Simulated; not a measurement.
**64-atom supercell of rocksalt PbTe**

What do PBEsol, HSE06 and r²SCAN give for the perfect crystal in this cell, and at what cost?

Program: an electronic-structure code, PAW, plane waves. These are calculated values, not measurements.

**1. Starting point**

64 atoms (32 Te, 32 Pb); a = 12.880 Å, b = 12.880 Å, c = 12.880 Å, α = 90.00°, β = 90.00°, γ = 90.00°.

Steps to follow: (2) PBEsol cell relaxation at the single k point (¼, ¼, ¼), on 1 × NVIDIA H100 80GB HBM3 with 11 threads of AMD EPYC 7R13; (3) HSE06 single point at the Γ point alone, on 1 × NVIDIA H100 80GB HBM3 with 11 threads of AMD EPYC 7R13; (4) r²SCAN single point at the Γ point alone, on 1 × NVIDIA H100 80GB HBM3 with 11 threads of AMD EPYC 7R13.

**2. Relaxing cell and atoms with PBEsol**

Contents of in.yaml:

```yaml
crystal:
  lattice:
    - [12.880000, 0.000000, 0.000000]
    - [0.000000, 12.880000, 0.000000]
    - [0.000000, 0.000000, 12.880000]
  atoms:
    - { symbol: Te, position: [0.250000, 0.000000, 0.000000] }
    - { symbol: Te, position: [0.250000, 0.000000, 0.500000] }
    - { symbol: Te, position: [0.250000, 0.500000, 0.000000] }
    - { symbol: Te, position: [0.250000, 0.500000, 0.500000] }
    - { symbol: Te, position: [0.750000, 0.000000, 0.000000] }
    - { symbol: Te, position: [0.750000, 0.000000, 0.500000] }
    - { symbol: Te, position: [0.750000, 0.500000, 0.000000] }
    - { symbol: Te, position: [0.750000, 0.500000, 0.500000] }
    - { symbol: Te, position: [0.000000, 0.250000, 0.000000] }
    - { symbol: Te, position: [0.000000, 0.250000, 0.500000] }
    - { symbol: Te, position: [0.000000, 0.750000, 0.000000] }
    - { symbol: Te, position: [0.000000, 0.750000, 0.500000] }
    - { symbol: Te, position: [0.500000, 0.250000, 0.000000] }
    - { symbol: Te, position: [0.500000, 0.250000, 0.500000] }
    - { symbol: Te, position: [0.500000, 0.750000, 0.000000] }
    - { symbol: Te, position: [0.500000, 0.750000, 0.500000] }
    - { symbol: Te, position: [0.000000, 0.000000, 0.250000] }
    - { symbol: Te, position: [0.000000, 0.000000, 0.750000] }
    - { symbol: Te, position: [0.000000, 0.500000, 0.250000] }
    - { symbol: Te, position: [0.000000, 0.500000, 0.750000] }
    - { symbol: Te, position: [0.500000, 0.000000, 0.250000] }
    - { symbol: Te, position: [0.500000, 0.000000, 0.750000] }
    - { symbol: Te, position: [0.500000, 0.500000, 0.250000] }
    - { symbol: Te, position: [0.500000, 0.500000, 0.750000] }
    - { symbol: Te, position: [0.250000, 0.250000, 0.250000] }
    - { symbol: Te, position: [0.250000, 0.250000, 0.750000] }
    - { symbol: Te, position: [0.250000, 0.750000, 0.250000] }
    - { symbol: Te, position: [0.250000, 0.750000, 0.750000] }
    - { symbol: Te, position: [0.750000, 0.250000, 0.250000] }
    - { symbol: Te, position: [0.750000, 0.250000, 0.750000] }
    - { symbol: Te, position: [0.750000, 0.750000, 0.250000] }
    - { symbol: Te, position: [0.750000, 0.750000, 0.750000] }
    - { symbol: Pb, position: [0.000000, 0.000000, 0.000000] }
    - { symbol: Pb, position: [0.000000, 0.000000, 0.500000] }
    - { symbol: Pb, position: [0.000000, 0.500000, 0.000000] }
    - { symbol: Pb, position: [0.000000, 0.500000, 0.500000] }
    - { symbol: Pb, position: [0.500000, 0.000000, 0.000000] }
    - { symbol: Pb, position: [0.500000, 0.000000, 0.500000] }
    - { symbol: Pb, position: [0.500000, 0.500000, 0.000000] }
    - { symbol: Pb, position: [0.500000, 0.500000, 0.500000] }
    - { symbol: Pb, position: [0.250000, 0.250000, 0.000000] }
    - { symbol: Pb, position: [0.250000, 0.250000, 0.500000] }
    - { symbol: Pb, position: [0.250000, 0.750000, 0.000000] }
    - { symbol: Pb, position: [0.250000, 0.750000, 0.500000] }
    - { symbol: Pb, position: [0.750000, 0.250000, 0.000000] }
    - { symbol: Pb, position: [0.750000, 0.250000, 0.500000] }
    - { symbol: Pb, position: [0.750000, 0.750000, 0.000000] }
    - { symbol: Pb, position: [0.750000, 0.750000, 0.500000] }
    - { symbol: Pb, position: [0.250000, 0.000000, 0.250000] }
    - { symbol: Pb, position: [0.250000, 0.000000, 0.750000] }
    - { symbol: Pb, position: [0.250000, 0.500000, 0.250000] }
    - { symbol: Pb, position: [0.250000, 0.500000, 0.750000] }
    - { symbol: Pb, position: [0.750000, 0.000000, 0.250000] }
    - { symbol: Pb, position: [0.750000, 0.000000, 0.750000] }
    - { symbol: Pb, position: [0.750000, 0.500000, 0.250000] }
    - { symbol: Pb, position: [0.750000, 0.500000, 0.750000] }
    - { symbol: Pb, position: [0.000000, 0.250000, 0.250000] }
    - { symbol: Pb, position: [0.000000, 0.250000, 0.750000] }
    - { symbol: Pb, position: [0.000000, 0.750000, 0.250000] }
    - { symbol: Pb, position: [0.000000, 0.750000, 0.750000] }
    - { symbol: Pb, position: [0.500000, 0.250000, 0.250000] }
    - { symbol: Pb, position: [0.500000, 0.250000, 0.750000] }
    - { symbol: Pb, position: [0.500000, 0.750000, 0.250000] }
    - { symbol: Pb, position: [0.500000, 0.750000, 0.750000] }
  symmetry: { detect: false }
kpoints:
  mp_grid: { grid: [1, 1, 1], shift: [0.25, 0.25, 0.25] }
hamiltonian:
  xc: pbesol
scf:
  occupations: { method: fermi_dirac, width: 0.01 }
relax:
  f_tol: 0.03
  max_steps: 80
  escape_saddle: false
  adjacent_minimum: "off"
  cell: { fix: [shape] }
output:
  forces: true
  eigenvalues: true
  populations: true
```

Command:

```console
dft run in.yaml --threads 11 --pin off --max-ram 161500MiB --runs-dir r --events-out ev --progress --plain --backend cuda --devices 0, --max-vram 75GiB
```

Standard output:

```text
Pseudopotentials: kind: paw
Functional definition: PBEsol
  exchange = pbesol_x
  correlation = pbesol_c
Crystal: 64 atoms, lattice volume = 2136.720 Å³
Basis set: ecut = 420 eV, 41851 PW (Γ), exchange–correlation on 180×180×180 points (8 copies of the dense FFT grid, shifted against one another)
Bands: 576, of which v1, the nominal top of the filled ones, is band 480 counted from 1 (479 counted from 0)
Symmetry: 1 space group operations
k-points: 1
Non-local potential: Te, projectors of the file, l = 0: 2, l = 1: 2, l = 2: 2, l = 3: 2
Non-local potential: Pb, projectors of the file, l = 0: 2, l = 1: 2, l = 2: 2, l = 3: 2
PAW form: soft (Blöchl's): semilocal exchange-correlation on the pseudo side does not see the compensation charge
PAW frozen core: Te, regenerated for the run's functional, and the local potential with it (the file was generated under x = pbe(κ = 0.804, μ = 0.2195149727645171), c = pbe(β = 0.06672455060314922))
PAW frozen core: Pb, regenerated for the run's functional, and the local potential with it (the file was generated under x = pbe(κ = 0.804, μ = 0.2195149727645171), c = pbe(β = 0.06672455060314922))
PAW one-centre angular grid: Te, 590 points (default); XC on 64 Gauss nodes
PAW one-centre angular grid: Pb, 590 points (default); XC on 64 Gauss nodes
Initial density: superposition of atomic densities (neutral atoms: chi_scale 0, normalization atom), corrected by the library's trained network
Initial wavefunctions: pseudopotential atomic-orbital guess
Functional: x = pbesol(κ = 0.804, μ = 0.12345679012345678), c = pbesol(β = 0.046)
SCF iter   1: F=—  HF=-597030.390115 eV  |F-HF|=—  |Δ(HF+E_count)|=         —  Δρ=2.12e-3  dr2=1.60e-1  ethr=1.77e-3  ⟨swp⟩=6.0  Hψ=2131  notcnv=0  defer=21
preconditioner: auto → Resta (q_TF=auto, 2.388 Å⁻¹)  ε∞=3.1  [insulator: Δε(μ)=1.253 eV  Ē_g=13.967 eV  σ=0.010 eV  W_gap=1.00  n_scr=460 (ndim 8)  ℏωp=20.3 eV  f_vac=0.012  D(μ)=0.00/eV (n_scr^D=0)  ε∞_Penn≈3.1]
SCF iter   2: F=—  HF=-597030.277456 eV  |F-HF|=—  |Δ(HF+E_count)|=   1.13e-1  Δρ=1.08e-3  dr2=2.80e-2  ethr=1.66e-5  ⟨swp⟩=3.0  Hψ=988  notcnv=0  defer=92
SCF iter   3: F=—  HF=-597030.278567 eV  |F-HF|=—  |Δ(HF+E_count)|=   1.11e-3  Δρ=2.40e-4  dr2=1.24e-3  ethr=2.91e-6  ⟨swp⟩=3.0  Hψ=969  notcnv=0  defer=92
SCF iter   4: F=—  HF=-597030.273432 eV  |F-HF|=—  |Δ(HF+E_count)|=   5.14e-3  Δρ=1.13e-4  dr2=3.42e-4  ethr=1.29e-7  ⟨swp⟩=2.0  Hψ=964  notcnv=0  defer=92
SCF iter   5: F=—  HF=-597030.273596 eV  |F-HF|=—  |Δ(HF+E_count)|=   1.64e-4  Δρ=2.92e-5  dr2=2.86e-5  ethr=3.56e-8  ⟨swp⟩=2.0  Hψ=636  notcnv=0  defer=92
SCF iter   6: F=—  HF=-597030.277178 eV  |F-HF|=—  |Δ(HF+E_count)|=   3.58e-3  Δρ=7.02e-6  dr2=8.26e-6  ethr=2.98e-9  ⟨swp⟩=2.0  Hψ=643  notcnv=0  defer=92
SCF iter   7: F=—  HF=-597030.277177 eV  |F-HF|=—  |Δ(HF+E_count)|=   6.73e-7  Δρ=2.84e-6  dr2=2.24e-7  ethr=8.61e-10  ⟨swp⟩=2.0  Hψ=593  notcnv=0  defer=92
SCF iter   8: F=-597030.277177 eV  HF=-597030.277177 eV  |F-HF|=4.87e-8  |Δ(HF+E_count)|=   2.13e-7  Δρ=8.97e-7  dr2=6.77e-8  ethr=1.04e-11  ⟨swp⟩=13.0  Hψ=3260  notcnv=0
SCF 1 converged in 8 iterations: F = -597030.277177 eV  dr2 = 6.77e-8
relax step   1: F+E_penalty+E_count = -597030.27717706 eV  Δ(F+E_penalty+E_count) = +0.000e0 eV  max|allowed force component| = 3.361e-5 eV/Å  Δτ_max = 0.0000 Å  P = +0.098 GPa  Ω = 2136.720 Å³  fix = [alpha, beta, gamma, b/a, c/a]  reactions: b/a +0.000, c/a -0.000 GPa; alpha +0.051, beta +0.051, gamma +0.051 GPa/rad  (8 SCF iters, dr2 threshold 1.00e-7 eV, accepted)
[... 13 lines left out ...]
relax step   2: F+E_penalty+E_count = -597030.27640757 eV  Δ(F+E_penalty+E_count) = +7.695e-4 eV  max|allowed force component| = 5.194e-5 eV/Å  Δτ_max = 0.0000 Å  P = -0.082 GPa  Ω = 2145.274 Å³  energy of the carried Pulay correction = -1.175e-3 eV  fix = [alpha, beta, gamma, b/a, c/a]  reactions: b/a +0.000, c/a +0.000 GPa; alpha +0.050, beta +0.050, gamma +0.050 GPa/rad  (6 SCF iters, dr2 thres [...]
[... 10 lines left out ...]
relax step   3: F+E_penalty+E_count = -597030.27795310 eV  Δ(F+E_penalty+E_count) = -1.546e-3 eV  max|allowed force component| = 2.311e-5 eV/Å  Δτ_max = 0.0000 Å  P = -0.000 GPa  Ω = 2141.365 Å³  energy of the carried Pulay correction = -6.392e-4 eV  fix = [alpha, beta, gamma, b/a, c/a]  reactions: b/a -0.000, c/a +0.000 GPa; alpha +0.050, beta +0.050, gamma +0.050 GPa/rad  (6 SCF iters, dr2 thres [...]
[... 10 lines left out ...]
relax step   4: F+E_penalty+E_count = -597030.27846806 eV  Δ(F+E_penalty+E_count) = -5.150e-4 eV  max|allowed force component| = 1.948e-5 eV/Å  Δτ_max = 0.0000 Å  P = -0.000 GPa  Ω = 2141.365 Å³  fix = [alpha, beta, gamma, b/a, c/a]  reactions: b/a -0.000, c/a -0.000 GPa; alpha +0.050, beta +0.050, gamma +0.050 GPa/rad  stress off target by 2.94e-4 GPa on what of the cell is left free  SCF on the [...]
SCF converged after 4 iterations
Free energy (F): -597030.278468 eV
Harris-Foulkes:  -597030.278468 eV  (|F-HF|=1.16e-10)
Internal energy: -597030.278468 eV  (E = F + TS)
E sigma→0 (E₀):  -597030.278468 eV
Fermi energy:    9.154182 eV
--- Per-component energies (eV) ---
  E_band       = -10144.852950
  E_kinetic    = 15003.572536
  E_local      = -76068.234130  (includes V_loc(G=0)·N_el)
  E_nonlocal   = 1417.152591
  E_hartree    = 39963.656188
  E_xc         = -10971.869140
  E_vxc        = -7597.522609  (∫ρ·V_xc dr)
  E_paw        = -474849.532557  (= ΣΔE_a)
  E_vpaw       = -22827.129294  (= ΣTr[D̂ρ^β])
  E_aug_tail   = -0.005272  (compensation charges beyond the density's cutoff)
  E_ewald      = -91539.000502
  E_core_change = 13.981818  (= ΣΔE_core)
  E_smearing   = -0.000000  (= −TS)
  E_closure    = 0.000000  (closes the sum)
  Σ components = -597030.278468   (vs F -597030.278468, Δ=0.00e0)
--- Forces (eV/Å), atoms counted from 1 ---
  atom   1  Te    -0.00000785    -0.00000711    -0.00000257
  atom   2  Te     0.00000475    -0.00001567     0.00000290
  atom   3  Te     0.00000849     0.00000684     0.00000429
  atom   4  Te    -0.00000523     0.00001654    -0.00000452
  atom   5  Te     0.00000682     0.00001384     0.00000445
  atom   6  Te    -0.00000430     0.00000172    -0.00000418
  atom   7  Te    -0.00000918    -0.00001450     0.00000819
  atom   8  Te     0.00000521    -0.00000094    -0.00000752
  atom   9  Te    -0.00000457    -0.00000789    -0.00000056
  atom  10  Te    -0.00001487     0.00000560     0.00000112
  atom  11  Te     0.00001682     0.00000741     0.00000327
  atom  12  Te     0.00000207    -0.00000516    -0.00000315
  atom  13  Te     0.00000426     0.00000826     0.00000739
  atom  14  Te     0.00001576    -0.00000491    -0.00000777
  atom  15  Te    -0.00001671    -0.00000865     0.00000264
  atom  16  Te    -0.00000150     0.00000460    -0.00000201
  atom  17  Te    -0.00000579    -0.00000660    -0.00000688
  atom  18  Te     0.00000131    -0.00000246     0.00000716
  atom  19  Te    -0.00000033     0.00000704     0.00000565
  atom  20  Te     0.00000283     0.00000254    -0.00000621
  atom  21  Te     0.00000648     0.00000392     0.00000483
  atom  22  Te    -0.00000097    -0.00000148    -0.00000527
  atom  23  Te     0.00000084    -0.00000363    -0.00000811
  atom  24  Te    -0.00000263     0.00000171     0.00000796
  atom  25  Te     0.00000706     0.00000612    -0.00001181
  atom  26  Te    -0.00000170    -0.00000153     0.00001190
  atom  27  Te    -0.00000326    -0.00000624    -0.00000305
  atom  28  Te    -0.00000232     0.00000102     0.00000299
  atom  29  Te    -0.00000765     0.00000071    -0.00000070
  atom  30  Te     0.00000124    -0.00000274     0.00000053
  atom  31  Te     0.00000282    -0.00000079     0.00001160
  atom  32  Te     0.00000231     0.00000280    -0.00001227
  atom  33  Pb    -0.00000861    -0.00000492     0.00000830
  atom  34  Pb     0.00000850     0.00001511    -0.00000835
  atom  35  Pb    -0.00001544     0.00000470     0.00000368
  atom  36  Pb     0.00000386    -0.00001504    -0.00000376
  atom  37  Pb     0.00000817    -0.00000846     0.00000455
  atom  38  Pb    -0.00000848     0.00000139    -0.00000472
  atom  39  Pb     0.00001481     0.00000780    -0.00000440
  atom  40  Pb    -0.00000375    -0.00000141     0.00000395
  atom  41  Pb    -0.00000142    -0.00000274     0.00000641
  atom  42  Pb    -0.00000527    -0.00000219    -0.00000655
  atom  43  Pb     0.00000197     0.00000252     0.00000647
  atom  44  Pb     0.00000833     0.00000269    -0.00000677
  atom  45  Pb     0.00000125     0.00000401    -0.00000189
  atom  46  Pb     0.00000573     0.00000249     0.00000157
  atom  47  Pb    -0.00000196    -0.00000414    -0.00000002
  atom  48  Pb    -0.00000789    -0.00000202    -0.00000004
  atom  49  Pb     0.00000206     0.00001417     0.00000846
  atom  50  Pb     0.00000566     0.00001436    -0.00000863
  atom  51  Pb    -0.00000533    -0.00001451     0.00000895
  atom  52  Pb     0.00000252    -0.00001459    -0.00000865
  atom  53  Pb    -0.00000174    -0.00001510    -0.00000801
  atom  54  Pb    -0.00000549    -0.00001349     0.00000852
  atom  55  Pb     0.00000550     0.00001504    -0.00001015
  atom  56  Pb    -0.00000249     0.00001322     0.00001008
  atom  57  Pb     0.00001644     0.00000111     0.00000902
  atom  58  Pb     0.00000834     0.00000561    -0.00000910
  atom  59  Pb    -0.00001284    -0.00000088    -0.00001047
  atom  60  Pb    -0.00001949    -0.00000538     0.00001104
  atom  61  Pb    -0.00001680    -0.00000628     0.00000505
  atom  62  Pb    -0.00000858     0.00000251    -0.00000483
  atom  63  Pb     0.00001273     0.00000647    -0.00000469
  atom  64  Pb     0.00001925    -0.00000251     0.00000459
  max |Σ_I F_I| component: 2.29e-7 eV/Å
--- Stress (GPa, compression-positive) ---
       -0.000294      -0.050253      -0.050253
       -0.050253      -0.000294      -0.050253
       -0.050253      -0.050253      -0.000294
  P = ⅓ Tr σ = -0.0003 GPa (-0.003 kbar)
--- Band table (eV) ---
  k-point 0: bands = [... 468 lower levels ..., "7.9445", "7.9445", "7.9445", "7.9445", "7.9445", "8.2499", "8.2499", "8.2499", "8.3994", "8.5088", "8.5088", "8.5089", "9.7885", "9.8878", "9.8878", "9.8878", "10.2361", "10.2361", "10.2361", "10.2385", "10.2385", "10.2500", "10.2500", "10.2500", ... 84 higher levels ...]
--- Relaxed structure (3 steps of the walk, 3 accepted, 1 SCFs on fresh bases) ---
  F+E_penalty+E_count = -597030.27846806 eV   max|allowed force component| = 1.948e-5 eV/Å   (the final SCF, on the basis selected at the relaxed cell)
  cell:  # Å, volume = 2141.3649 Å³
    - [12.889326588034477, -1.1132343638903163e-113, -6.40696870269559e-113]
    - [-1.1132343638903163e-113, 12.889326588034477, -1.6657350537324175e-112]
    - [-6.40696870269559e-113, -1.6657350537324175e-112, 12.889326588034477]
  atoms:
    - { symbol: Te, position: [0.2500001424401143, 1.3711706485476984e-7, 6.335308153815966e-9] }
    - { symbol: Te, position: [0.24999986625876922, 1.7611017052693018e-7, 0.4999999917535504] }
[... 62 atoms left out; the next input holds them all, rounded ...]
--- Löwdin populations: 64 sites ---
  site symbol       q [e]
     0     Te     16.1465
     1     Te     16.1465
     2     Te     16.1465
     3     Te     16.1465
     4     Te     16.1465
     5     Te     16.1465
     6     Te     16.1465
     7     Te     16.1465
     8     Te     16.1465
     9     Te     16.1465
    10     Te     16.1465
    11     Te     16.1465
    12     Te     16.1465
    13     Te     16.1465
    14     Te     16.1465
    15     Te     16.1465
    16     Te     16.1465
    17     Te     16.1465
    18     Te     16.1465
    19     Te     16.1465
    20     Te     16.1465
    21     Te     16.1465
    22     Te     16.1465
    23     Te     16.1465
    24     Te     16.1465
    25     Te     16.1465
    26     Te     16.1465
    27     Te     16.1465
    28     Te     16.1465
    29     Te     16.1465
    30     Te     16.1465
    31     Te     16.1465
    32     Pb     13.7971
    33     Pb     13.7971
    34     Pb     13.7971
    35     Pb     13.7971
    36     Pb     13.7971
    37     Pb     13.7971
    38     Pb     13.7971
    39     Pb     13.7971
    40     Pb     13.7971
    41     Pb     13.7971
    42     Pb     13.7971
    43     Pb     13.7971
    44     Pb     13.7971
    45     Pb     13.7971
    46     Pb     13.7971
    47     Pb     13.7971
    48     Pb     13.7971
    49     Pb     13.7971
    50     Pb     13.7971
    51     Pb     13.7971
    52     Pb     13.7971
    53     Pb     13.7971
    54     Pb     13.7971
    55     Pb     13.7971
    56     Pb     13.7971
    57     Pb     13.7971
    58     Pb     13.7971
    59     Pb     13.7971
    60     Pb     13.7971
    61     Pb     13.7971
    62     Pb     13.7971
    63     Pb     13.7971
  spilling = 0.001880 (of n_electrons = 960.000000)
```

It took 9 s on 1 × NVIDIA H100 80GB HBM3 with 11 threads of AMD EPYC 7R13, shared host; peak host memory 1.7 GiB.

Step by step (solves on a freshly chosen basis count as rows, and their energies jump a little):

```tsv
accepted step	energy change (eV)	largest force component (eV/Å)	SCF cycles	pressure (GPa)
1	0.000	0.000	8	0.10
2	0.001	0.000	6	-0.08
3	-0.001	0.000	6	0.00
4	-0.001	0.000	4	0.00
```

|  | before | after | change |
| --- | --- | --- | --- |
| a (Å) | 12.880 | 12.889 | +0.07 % |
| b (Å) | 12.880 | 12.889 | +0.07 % |
| c (Å) | 12.880 | 12.889 | +0.07 % |
| volume (Å³/atom) | 33.386 | 33.459 | +0.22 % |

Bonds in the relaxed cell, counted within a distance cut:

```tsv
pair	count	mean (Å)	spread (Å)	least	most
Pb–Te	192	3.222	0.000	3.222	3.222
```

Top filled level 8.509 eV, lowest empty level 9.789 eV: 1.28 eV apart at the single k point (¼, ¼, ¼).

[end of part 1 of 3]
